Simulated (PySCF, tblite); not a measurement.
**C4H12BrPSi: geometry, infrared bands and NMR shifts**

What infrared bands and NMR shifts should C4H12BrPSi (`CC(C)(CBr)[SiH2]P`) show?

Programs: tblite 0.8.0 and PySCF 2.14.0, with density-fitted response routines of our own. Each step states its level of theory. These are calculated values for one molecule in the gas phase, unless marked as measured. Atoms are numbered from 0 throughout.

### Step 1. The molecule as given

19 atoms, charge 0, multiplicity 1; geometry from: force field or distance geometry start.

Bonds of the start (Å): C0–C1 1.53, C1–C2 1.49, C1–C3 1.50, C3–Br4 1.92, C1–Si5 1.85, Si5–P6 2.16, C0–H7 1.12, C0–H8 1.11, C0–H9 1.11, C2–H10 1.12, C2–H11 1.12, C2–H12 1.11, C3–H13 1.10, C3–H14 1.12, Si5–H15 1.50, Si5–H16 1.48, P6–H17 1.42, P6–H18 1.43.

### Step 2. Geometry optimisation with GFN2-xTB

Job settings and geometry (Å):

```
{"job": {"kind": "relax", "xc": "GFN2-xTB", "basis": "xTB"}, "charge": 0, "multiplicity": 1}
C     -1.068100    -0.766200    -1.272400
C     -0.487300    -0.006300    -0.082400
C     -1.502800    -0.049400     1.012300
C     -0.195600     1.372200    -0.607500
Br     0.567200     2.571500     0.683000
Si     0.981600    -0.970400     0.482700
P      2.828500     0.129600     0.735300
H     -0.194300    -1.071500    -1.897100
H     -1.687600    -1.622300    -0.941100
H     -1.623700    -0.003800    -1.856800
H     -1.122400    -0.728800     1.817400
H     -2.447600    -0.508400     0.623700
H     -1.714300     0.925600     1.499700
H     -1.151700     1.762300    -0.988400
H      0.460500     1.226700    -1.502100
H      0.665200    -1.701100     1.755500
H      1.234000    -2.043700    -0.503400
H      2.772800     1.352100     1.450700
H      3.675900     0.141100    -0.416700
```

On the command line:

```sh
$ OMP_NUM_THREADS=1 python probes_run.py task.json out
```

The driver reads the jobs from task.json and runs them one after another.

The program printed:

```text
step      E/eV     max force
  0    -624.39155    2.140
  1    -624.71179    1.983
  2    -625.08746    2.062
  3    -625.37706    1.820
  4    -625.64642    1.199
  5    -625.73300    0.740
  6    -625.78973    0.266
  7    -625.80135    0.275
  8    -625.82056    0.267
  9    -625.83009    0.280
 10    -625.84250    0.230
 11    -625.85411    0.323
 12    -625.86633    0.346
 13    -625.87672    0.268
 14    -625.88605    0.224
 15    -625.89319    0.203
 16    -625.89831    0.205
 17    -625.90302    0.198
 18    -625.90776    0.194
 19    -625.91248    0.191
 20    -625.91723    0.174
 21    -625.92234    0.218
 22    -625.92851    0.242
 23    -625.93607    0.309
 24    -625.94420    0.268
 25    -625.95159    0.184
 26    -625.95818    0.214
 27    -625.96454    0.203
 28    -625.97020    0.190
 29    -625.97453    0.124
 30    -625.97803    0.113
 31    -625.98186    0.159
 32    -625.98622    0.210
 33    -625.99001    0.263
 34    -625.99457    0.172
 35    -625.99889    0.145
 36    -626.00217    0.157
 37    -626.00745    0.230
 38    -626.01377    0.244
 39    -626.02153    0.200
 40    -626.02971    0.198
 41    -626.03675    0.220
 42    -626.03755    0.407
 43    -626.04736    0.321
 44    -626.05223    0.205
 45    -626.06244    0.294
 46    -626.07013    0.375
 47    -626.07957    0.310
 48    -626.08342    0.354
 49    -626.09132    0.222
 50    -626.09677    0.156
 51    -626.10471    0.247
 52    -626.11017    0.257
 53    -626.11511    0.146
 54    -626.11856    0.108
 55    -626.12116    0.100
 56    -626.12280    0.090
 57    -626.12449    0.081
 58    -626.12623    0.081
 59    -626.12746    0.073
 60    -626.12839    0.067
 61    -626.12920    0.073
 62    -626.12990    0.065
 63    -626.13063    0.060
 64    -626.13139    0.058
 65    -626.13205    0.055
 66    -626.13250    0.058
 67    -626.13285    0.056
 68    -626.13321    0.042
 69    -626.13361    0.052
 70    -626.13397    0.045
 71    -626.13425    0.043
 72    -626.13454    0.045
 73    -626.13495    0.049
 74    -626.13554    0.063
 75    -626.13618    0.056
 76    -626.13664    0.042
 77    -626.13693    0.039
 78    -626.13719    0.041
 79    -626.13753    0.054
 80    -626.13794    0.048
 81    -626.13834    0.042
 82    -626.13871    0.043
 83    -626.13911    0.056
 84    -626.13956    0.055
 85    -626.13997    0.035
 86    -626.14030    0.037
 87    -626.14058    0.045
 88    -626.14093    0.047
 89    -626.14137    0.055
 90    -626.14183    0.056
 91    -626.14220    0.045
 92    -626.14251    0.046
 93    -626.14285    0.051
 94    -626.14348    0.060
 95    -626.14448    0.061
 96    -626.14572    0.077
 97    -626.14722    0.080
 98    -626.14875    0.079
 99    -626.14974    0.102
100    -626.15049    0.208
101    -626.15237    0.077
102    -626.15345    0.071
103    -626.15470    0.116
104    -626.15600    0.092
105    -626.15842    0.115
106    -626.16290    0.153
107    -626.16655    0.261
108    -626.16673    0.418
109    -626.17686    0.155
110    -626.18118    0.140
111    -626.18817    0.199
112    -626.19320    0.184
113    -626.19638    0.347
114    -626.20144    0.272
115    -626.20533    0.197
116    -626.20801    0.161
117    -626.21102    0.120
118    -626.21805    0.161
119    -626.22774    0.196
120    -626.23538    0.181
121    -626.23898    0.217
122    -626.24360    0.184
123    -626.25080    0.158
124    -626.25691    0.175
125    -626.26293    0.191
126    -626.26762    0.146
127    -626.27142    0.164
128    -626.27521    0.153
129    -626.27874    0.157
130    -626.28114    0.187
131    -626.28302    0.202
132    -626.28613    0.137
133    -626.29118    0.219
134    -626.29527    0.222
135    -626.29954    0.191
136    -626.30324    0.133
137    -626.30680    0.111
138    -626.31016    0.143
139    -626.31403    0.180
140    -626.31019    0.453
141    -626.32015    0.107
142    -626.32196    0.073
143    -626.32427    0.069
144    -626.32487    0.053
145    -626.32567    0.053
146    -626.32638    0.051
147    -626.32702    0.058
148    -626.32810    0.074
149    -626.32940    0.067
150    -626.33081    0.075
151    -626.33207    0.092
152    -626.33322    0.083
153    -626.33429    0.063
154    -626.33532    0.098
155    -626.33624    0.103
156    -626.33731    0.063
157    -626.33854    0.064
158    -626.33957    0.069
159    -626.34092    0.112
160    -626.34249    0.129
161    -626.34428    0.101
162    -626.34585    0.087
163    -626.34697    0.065
164    -626.34771    0.112
165    -626.34846    0.080
166    -626.34932    0.083
167    -626.35056    0.054
168    -626.35116    0.056
169    -626.35194    0.055
170    -626.35258    0.054
171    -626.35332    0.043
172    -626.35401    0.045
173    -626.35471    0.052
174    -626.35530    0.094
175    -626.35582    0.054
176    -626.35638    0.051
177    -626.35716    0.056
178    -626.35756    0.041
179    -626.35821    0.042
180    -626.35866    0.059
181    -626.35922    0.071
182    -626.35992    0.075
183    -626.36093    0.071
184    -626.36203    0.055
185    -626.36293    0.051
186    -626.36348    0.050
187    -626.36375    0.048
188    -626.36400    0.041
189    -626.36420    0.028
190    -626.36434    0.023
191    -626.36441    0.021
192    -626.36451    0.020
193    -626.36458    0.015
194    -626.36463    0.013
195    -626.36466    0.012
196    -626.36468    0.010
```

Step by step: (not every step is listed)

```csv
step,energy from step 0 (eV),largest force (eV/Å)
0,0.0000,2.1397
1,-0.3202,1.9834
2,-0.6959,2.0622
3,-0.9855,1.8196
4,-1.2549,1.1986
5,-1.3414,0.7397
6,-1.3982,0.2661
7,-1.4098,0.2755
8,-1.4290,0.2668
26,-1.5666,0.2136
44,-1.6607,0.2050
62,-1.7383,0.0645
80,-1.7464,0.0477
98,-1.7572,0.0787
116,-1.8165,0.1610
134,-1.9037,0.2215
152,-1.9417,0.0830
170,-1.9610,0.0539
188,-1.9724,0.0406
191,-1.9729,0.0210
192,-1.9730,0.0199
193,-1.9730,0.0149
194,-1.9731,0.0132
195,-1.9731,0.0121
196,-1.9731,0.0101
```

Distances of close pairs at the start and the end, largest changes first:

```csv
bond,before (Å),after (Å),change (Å)
C1–Si5,1.846,1.926,+0.080
Si5–P6,2.164,2.240,+0.075
P6–H18,1.430,1.383,-0.047
P6–H17,1.418,1.380,-0.037
Si5–H15,1.501,1.465,-0.036
C2–H10,1.120,1.087,-0.033
C1–C2,1.494,1.525,+0.031
C2–H11,1.120,1.091,-0.029
```

The next job starts from the end point, and lists it.

### Step 3. Harmonic vibrations with GFN2-xTB

Job settings and geometry (Å):

```
{"job": {"kind": "ir", "xc": "GFN2-xTB", "basis": "xTB"}, "charge": 0, "multiplicity": 1}
C     -0.758710    -0.838465    -1.326987
C     -0.530392    -0.021186    -0.053564
C     -1.750754    -0.140618     0.852667
C     -0.337609     1.421991    -0.489664
Br     0.123663     2.595474     0.995463
Si     1.048694    -0.663907     0.842481
P      2.759324    -0.095948    -0.487357
H      0.123497    -0.815241    -1.966997
H     -0.972799    -1.874611    -1.075513
H     -1.603451    -0.446055    -1.894295
H     -1.892655    -1.174282     1.158348
H     -2.652836     0.187836     0.334694
H     -1.634412     0.462837     1.750566
H     -1.242969     1.841172    -0.933324
H      0.487630     1.509382    -1.200108
H      1.114095    -0.162409     2.217666
H      0.971178    -2.128782     0.876832
H      3.710133    -0.759671     0.261764
H      3.028570     1.111735     0.129866
```

The program printed:

```text
mode    cm-1     km/mol
  1      44.7      0.90
  2      95.8      0.66
  3     117.7     11.71
  4     140.2      5.97
  5     144.9      1.84
  6     219.2      0.17
  7     242.2      0.11
  8     252.7      0.37
  9     274.8      1.11
 10     308.9      3.91
 11     365.9      3.29
 12     400.2      8.50
 13     440.6     44.27
 14     491.6     16.65
 15     568.0     31.23
 16     587.0      5.40
 17     643.9    234.29
 18     664.9      5.91
 19     690.6     10.65
 20     715.1    163.44
 21     792.1    182.60
 22     864.0      4.25
 23     923.3     10.95
 24     973.5      0.63
 25     983.5     13.08
 26    1023.7      3.12
 27    1112.0      0.93
 28    1144.3      9.06
 29    1170.1      4.56
 30    1217.8      0.66
 31    1246.2      0.43
 32    1263.4     48.08
 33    1414.3      7.81
 34    1428.8     12.63
 35    1446.2      2.79
 36    1493.6      1.48
 37    1500.2      2.11
 38    1507.5      6.41
 39    1510.5      3.56
 40    2229.3    329.27
 41    2245.8    153.54
 42    2322.8     79.49
 43    2403.3    161.17
 44    2955.4     20.67
 45    2963.6     10.61
 46    2991.6      0.60
 47    2995.9     86.22
 48    3003.3     22.95
 49    3028.9     26.99
 50    3034.9     23.60
 51    3040.9     28.39
```

The strongest bands and the atoms that carry them (share of the mass-weighted mode):

```csv
cm⁻¹,km/mol,atoms
644,234.3,"H17 29 %, H15 24 %, H16 24 %"
715,163.4,"H17 30 %, H16 25 %, H18 22 %, Si5 10 %"
792,182.6,"H15 51 %, H16 42 %"
2229,329.3,H16 89 %
2246,153.5,H15 91 %
2323,79.5,"H18 59 %, H17 38 %"
2403,161.2,"H17 59 %, H18 38 %"
2996,86.2,"H11 43 %, H9 41 %"
```

### Step 4. Shielding tensors: PBE0/pcSseg-1

Settings changed since step 3:

```diff
@@ -1,2 +1,2 @@
-{"job": {"kind": "ir", "xc": "GFN2-xTB", "basis": "xTB"}, "charge": 0, "multiplicity": 1}
+{"job": {"kind": "nmr", "xc": "PBE0", "basis": "pcSseg-1"}, "charge": 0, "multiplicity": 1}
 C     -0.758710    -0.838465    -1.326987
```

Method: GIAO PBE0/pcSseg-1 NMR shielding, non-relativistic, gas phase.

The program printed:

```text
coarse grid: 70544 points
cycle   1  E = -3363.5463525586  dE = -7.550e-01  |g| = 7.545e-01  |ddm| = 3.888e+00
cycle   2  E = -3363.5455446867  dE =  8.079e-04  |g| = 4.970e-01  |ddm| = 6.944e-01
cycle   3  E = -3363.5805840678  dE = -3.504e-02  |g| = 1.620e-01  |ddm| = 5.201e-01
cycle   4  E = -3363.5868860860  dE = -6.302e-03  |g| = 3.764e-02  |ddm| = 2.066e-01
cycle   5  E = -3363.5872029595  dE = -3.169e-04  |g| = 1.152e-02  |ddm| = 4.894e-02
cycle   6  E = -3363.5872346772  dE = -3.172e-05  |g| = 2.045e-03  |ddm| = 1.203e-02
cycle   7  E = -3363.5872354415  dE = -7.643e-07  |g| = 7.362e-04  |ddm| = 2.733e-03
final grid: 146224 points
cycle   8  E = -3363.5872458364  dE = -5.217e-08  |g| = 1.046e-03  |ddm| = 3.889e-03
cycle   9  E = -3363.5872455506  dE =  2.858e-07  |g| = 1.516e-03  |ddm| = 2.619e-03
cycle  10  E = -3363.5872461071  dE = -5.565e-07  |g| = 1.160e-04  |ddm| = 1.520e-03
cycle  11  E = -3363.5872461103  dE = -3.261e-09  |g| = 1.797e-05  |ddm| = 1.274e-04
cycle  12  E = -3363.5872461104  dE = -7.913e-11  |g| = 5.949e-06  |ddm| = 3.126e-05
converged SCF energy = -3363.5872461104

GIAO shielding tensors (ppm)
atom      isotropic    diamagn.    paramagn.     s11        s22        s33       span
  0 C      160.836     247.785     -86.948    145.093    149.339    188.078     42.985
  1 C      158.320     247.906     -89.586    144.765    154.268    175.928     31.164
  2 C      160.687     246.788     -86.101    142.751    152.472    186.838     44.086
  3 C      130.794     247.742    -116.948     93.691    138.178    160.513     66.822
  4 Br    2369.934    3124.234    -754.300   1936.826   2198.249   2974.727   1037.901
  5 Si     382.160     881.105    -498.944    337.172    367.745    441.564    104.391
  6 P      635.381     967.861    -332.480    569.054    626.397    710.691    141.637
  7 H       30.123      30.753      -0.630     24.365     30.099     35.904     11.539
  8 H       30.566      30.985      -0.420     26.264     27.423     38.010     11.746
  9 H       31.029      30.847       0.181     26.844     28.285     37.958     11.114
 10 H       30.658      30.671      -0.012     26.028     28.295     37.653     11.626
 11 H       30.928      30.653       0.276     27.280     27.329     38.176     10.895
 12 H       29.628      30.442      -0.813     24.002     30.469     34.415     10.414
 13 H       28.534      31.034      -2.501     21.563     28.829     35.209     13.646
 14 H       28.198      31.443      -3.245     24.424     27.490     32.680      8.256
 15 H       26.797      30.235      -3.438     23.184     25.899     31.309      8.125
 16 H       27.859      30.766      -2.907     23.859     26.322     33.396      9.537
 17 H       30.821      29.264       1.557     24.979     26.715     40.770     15.791
 18 H       30.327      30.250       0.077     23.224     29.973     37.785     14.561
```

Run time: 54 s. Hardware: 1 thread of Arm Neoverse V2, shared host; peak memory 0.98 GiB.

Shifts follow as δ = σ(reference) − σ, with reference shieldings (ppm) from runs at the same level and on the same kind of geometry: 1H TMS 31.72, 13C TMS 186.9, 29Si TMS 349.2, 31P H3PO4 318.4, 79Br HBr 2622. The references are single molecules in the gas phase, so shifts against H2O, NH3, PH3, H3PO4 or CFCl3 are not on the usual liquid scales and can be off by tens of ppm. Atoms listed in one row are averaged.

```csv
atoms,environment,σ (ppm),δ (ppm),δ scaled to CDCl3
C3,sp3 CH2 bonded to Br,130.8,56.1,38.0
C1,fully substituted sp3 carbon bonded to Si,158.3,28.6,26.0
"C0, C2",methyl carbon,160.8,26.2,23.6
"H15, H16","hydrogen on a silicon bonded to C, P",27.33,4.39,–
"H13, H14",hydrogen on an sp3 CH2 bonded to Br,28.37,3.35,3.26
"H7, H8, H9, H10, H11, H12",hydrogen on a methyl carbon,30.49,1.23,1.26
"H17, H18",hydrogen on a phosphorus bonded to Si,30.57,1.14,–
Br4,bromine bonded to C,2370,252,–
Si5,"silicon bonded to C, P, 2 H",382.2,-33.0,–
P6,"phosphorus bonded to Si, 2 H",635.4,-317.0,–
```

The scaled column applies a straight-line fit of computed shieldings to shifts measured in CDCl3, with any fitted terms for Cl, Br or S neighbours (root-mean-square error 0.16 ppm for H, 1.9 ppm for C).

The run also stored atomic charges by several schemes (e):

```csv
atoms,Mulliken,IAO,Hirshfeld,ESP fit
"C0, C2",-0.16,-0.41,-0.12,-0.40
C1,-0.76,-0.20,-0.06,0.48
C3,-0.11,-0.28,-0.05,-0.77
Br4,-0.17,-0.08,-0.02,-0.05
Si5,0.45,0.55,0.26,0.24
P6,-0.25,-0.12,-0.02,-0.39
```

Mayer bond orders: C0–C1 1.01, C1–C2 1.01, C1–C3 0.97, C3–Br4 1.00, C1–Si5 0.83, Si5–P6 1.01.

### Step 5. Summary of results

| quantity | value |
| --- | --- |
| strongest single infrared mode (GFN2-xTB) | 2229 cm⁻¹, 329 km/mol |
| zero-point energy (GFN2-xTB) | 91.0 kcal/mol |
| 13C shifts against TMS (PBE0/pcSseg-1, means over atoms taken as alike) | 56.1, 28.6, 26.2 ppm |
| 1H shifts against TMS (PBE0/pcSseg-1, means over atoms taken as alike) | 4.39, 3.35, 1.23, 1.14 ppm |
| 79Br shifts against HBr (PBE0/pcSseg-1) | 252 ppm |
| 29Si shifts against TMS (PBE0/pcSseg-1) | -33.0 ppm |
| 31P shifts against H3PO4 (PBE0/pcSseg-1) | -317.0 ppm |

**Reading.** Relaxing lowered the energy by 1.973 eV in 196 steps; the close pair that moved most is C1–Si5, from 1.846 to 1.926 Å. No mode is imaginary among the 51: a minimum at this level. The strongest single mode, at 2229 cm⁻¹, moves mainly H16. GFN2-xTB is a fitted tight-binding method: band positions and strengths are rough. Its intensities can rank the bands wrongly. C3 stands next to heavy halogen, whose spin-orbit shielding this run leaves out, so the computed shift lies too far downfield, most of all for carbon beside Br or I. At PBE0/pcSseg-1: The largest span, 1038 ppm, is at Br4, where the paramagnetic term is -754 ppm. Spin-orbit coupling is left out, which matters for shieldings and couplings at and beside the heavy atoms.
